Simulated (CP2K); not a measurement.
**C2H6BFN (SMILES NB[CH]CF) at GFN2-xTB**

Aim: the energy change on altering one bond length of C2H6BFN at GFN2-xTB, from 2 runs. 

The calculation is run with CP2K 2026.2.

1 further run of the same task is left out (set aside as unsound or not needed).

**1. The system as given**

C2H6BFN has 11 atoms, charge 0, and is taken as a doublet. SMILES: `NB[CH]CF`. Geometry: relaxed at GFN2-xTB. This is one conformer, not always the lowest.

Bond lengths: N1–B2 1.399 Å, B2–C3 1.519 Å, C3–C4 1.476 Å, C4–F5 1.373 Å, N1–H6 1.005 Å, N1–H7 1.006 Å, B2–H8 1.170 Å, C3–H9 1.084 Å, C4–H10 1.103 Å, C4–H11 1.103 Å. Some angles: N1–B2–C3 118.1°, B2–C3–C4 126.8°, C3–C4–F5 113.7°, N1–B2–H8 118.9°, C3–B2–H8 122.9°, B2–N1–H6 123.7°, B2–N1–H7 123.2°, B2–C3–H9 121.8°, C4–C3–H9 111.5°, C3–C4–H10 111.6°.

**2. The energy at GFN2-xTB**

Contents of gas.inp:

```
&GLOBAL
  PROJECT_NAME gas
  RUN_TYPE ENERGY
  PRINT_LEVEL MEDIUM
&END GLOBAL

&FORCE_EVAL
  METHOD Quickstep
  &DFT
    MULTIPLICITY 2
    UNRESTRICTED_KOHN_SHAM T
    &QS
      METHOD XTB
      EPS_DEFAULT 1.0E-10
      &XTB
        GFN_TYPE TBLITE
        &TBLITE
          METHOD GFN2
        &END TBLITE
        CHECK_ATOMIC_CHARGES F
      &END XTB
    &END QS
    # isolated system
    &POISSON
      PERIODIC NONE
      POISSON_SOLVER ANALYTIC
    &END POISSON
    # self-consistent field
    &SCF
      SCF_GUESS ATOMIC
      EPS_SCF 1.0E-07
      MAX_SCF 150
      ADDED_MOS 8
      &DIAGONALIZATION
        ALGORITHM STANDARD
      &END DIAGONALIZATION
      &MIXING
        METHOD DIRECT_P_MIXING
        ALPHA 0.4
      &END MIXING
    &END SCF
    # extra output
    &PRINT
      &MOMENTS
        PERIODIC F
        REFERENCE COM
        MAX_MOMENT 1
      &END MOMENTS
      &MO ON
        ENERGIES T
        OCCUPATION_NUMBERS T
        NDIGITS 6
        &EACH
          QS_SCF 0
        &END EACH
        ADD_LAST NUMERIC
      &END MO
      &HIRSHFELD OFF
      &END HIRSHFELD
    &END PRINT
  &END DFT
  &SUBSYS
    # box in angstrom
    &CELL
      ABC 13.1 11.2 10.5
      PERIODIC NONE
    &END CELL
    &COORD
      N     -1.970380    -0.318980     0.723670
      B     -0.732840    -0.634710     0.151520
      C      0.290140     0.477700    -0.002220
      C      1.641350     0.360680    -0.584460
      F      1.938190    -0.898870    -1.044160
      H     -2.704680    -0.989300     0.867430
      H     -2.214550     0.606480     1.033650
      H     -0.529550    -1.736470    -0.184960
      H      0.087320     1.489080     0.330380
      H      1.772270     1.037720    -1.445380
      H      2.422720     0.606660     0.154530
    &END COORD
    &TOPOLOGY
      &CENTER_COORDINATES
      &END CENTER_COORDINATES
    &END TOPOLOGY
  &END SUBSYS
&END FORCE_EVAL
```

Run with:

```sh
$ OMP_NUM_THREADS=1 cp2k.psmp gas.inp > gas.out
```

What it wrote:

```text
CP2K| version string:                                       CP2K version 2026.2
[...]
 GLOBAL| Method name                                                        CP2K
[...]
 GLOBAL| Run type                                                         ENERGY
[...]
                             - Atoms:                                         11
[...]
                             - Spherical basis functions:                     26
[...]
 Number of electrons:                                                         15
[...]
  *** SCF run converged in    18 steps ***
[...]
  Fermi energy:                                                -0.32862412214060
[...]
 TB_DIPOLE| Moment [Debye]         -1.79943300       1.92965422       1.24603763
 TB_DIPOLE| Derivative [a.u.]       0.00000000       0.00000000       0.00000000
[...]
 ENERGY| Total FORCE_EVAL ( QS ) energy [hartree]            -16.188337098756602
[...]
```

It took 0.32 s on 1 thread of Arm Neoverse V1, shared host.

**3. The distorted shape, same level**

Contents of mol.inp:

```
&GLOBAL
  PROJECT mol
  RUN_TYPE ENERGY
  PRINT_LEVEL MEDIUM
&END

&FORCE_EVAL
  METHOD Quickstep
  &DFT
    CHARGE 0
    MULTIPLICITY 2
    LSD T
    ! Quickstep
    &QS
      METHOD XTB
      EPS_DEFAULT 1.0E-10
      &XTB
        GFN_TYPE TBLITE
        &TBLITE
          METHOD GFN2
        &END
        CHECK_ATOMIC_CHARGES F
      &END
    &END
    ! isolated system
    &POISSON
      PERIODIC NONE
      POISSON_SOLVER ANALYTIC
    &END
    &SCF
      SCF_GUESS ATOMIC
      EPS_SCF 1.0E-07
      MAX_SCF 150
      ADDED_MOS 8
      &DIAGONALIZATION
        ALGORITHM STANDARD
      &END
      &MIXING
        METHOD DIRECT_P_MIXING
        ALPHA 0.4
      &END
    &END
    ! extra output
    &PRINT
      &MOMENTS
        PERIODIC F
        REFERENCE COM
        MAX_MOMENT 1
      &END
      &MO ON
        ENERGIES T
        OCCUPATION_NUMBERS T
        NDIGITS 6
        &EACH
          QS_SCF 0
        &END
        ADD_LAST NUMERIC
      &END
      &HIRSHFELD OFF
      &END
    &END
  &END
  ! atoms, cell and kinds
  &SUBSYS
    &CELL
      ABC [angstrom] 13.7 11.9 10.6
      PERIODIC NONE
    &END
    &COORD
      N     -2.584158    -0.986415     0.815912
      B     -1.346618    -1.302145     0.243762
      C      0.290140     0.477700    -0.002220
      C      1.641350     0.360680    -0.584460
      F      1.938190    -0.898870    -1.044160
      H     -3.318458    -1.656735     0.959672
      H     -2.828328    -0.060955     1.125892
      H     -1.143328    -2.403905    -0.092718
      H      0.087320     1.489080     0.330380
      H      1.772270     1.037720    -1.445380
      H      2.422720     0.606660     0.154530
    &END
    &TOPOLOGY
      &CENTER_COORDINATES
      &END
    &END
  &END
&END
```

Run with:

```sh
$ OMP_NUM_THREADS=1 cp2k.psmp -i mol.inp -o mol.out
```

What it wrote:

```text
CP2K| version string:                                       CP2K version 2026.2
[...]
 GLOBAL| Method name                                                        CP2K
[...]
 GLOBAL| Run type                                                         ENERGY
[...]
                             - Atoms:                                         11
[...]
                             - Spherical basis functions:                     26
[...]
 Number of electrons:                                                         15
[...]
  *** SCF run converged in    20 steps ***
[...]
  Fermi energy:                                                -0.28331440559772
[...]
 TB_DIPOLE| Moment [Debye]         -3.71294743       0.46950520       1.67513151
 TB_DIPOLE| Derivative [a.u.]       0.00000000       0.00000000       0.00000000
[...]
 ENERGY| Total FORCE_EVAL ( QS ) energy [hartree]            -16.069923120297254
[...]
```

It took 0.32 s on 1 thread of Arm Neoverse V1, shared host.

**4. What came out**

Level: GFN2-xTB.

```
                                                         quantity         value
                                        first shape: total energy  -16.18834 Eh
           first shape: dipole moment (from atomic charges alone)        2.92 D
                  first shape: HOMO energy (highest over α and β)      -9.35 eV
                   first shape: LUMO energy (lowest over α and β)      -8.53 eV
                                    distorted shape: total energy  -16.06992 Eh
       distorted shape: dipole moment (from atomic charges alone)        4.10 D
              distorted shape: HOMO energy (highest over α and β)      -8.41 eV
               distorted shape: LUMO energy (lowest over α and β)      -7.01 eV
energy change with the B2–C3 bond stretched from 1.519 to 2.431 Å      3.222 eV
```

What this shows: With the B2–C3 bond stretched from 1.519 to 2.431 Å the energy rises by 3.22 eV (74 kcal/mol). The dipole (first shape) comes from point charges on the atoms alone, without atomic dipoles, so it is partial. The dipole (distorted shape) comes from point charges on the atoms alone, without atomic dipoles, so it is partial.
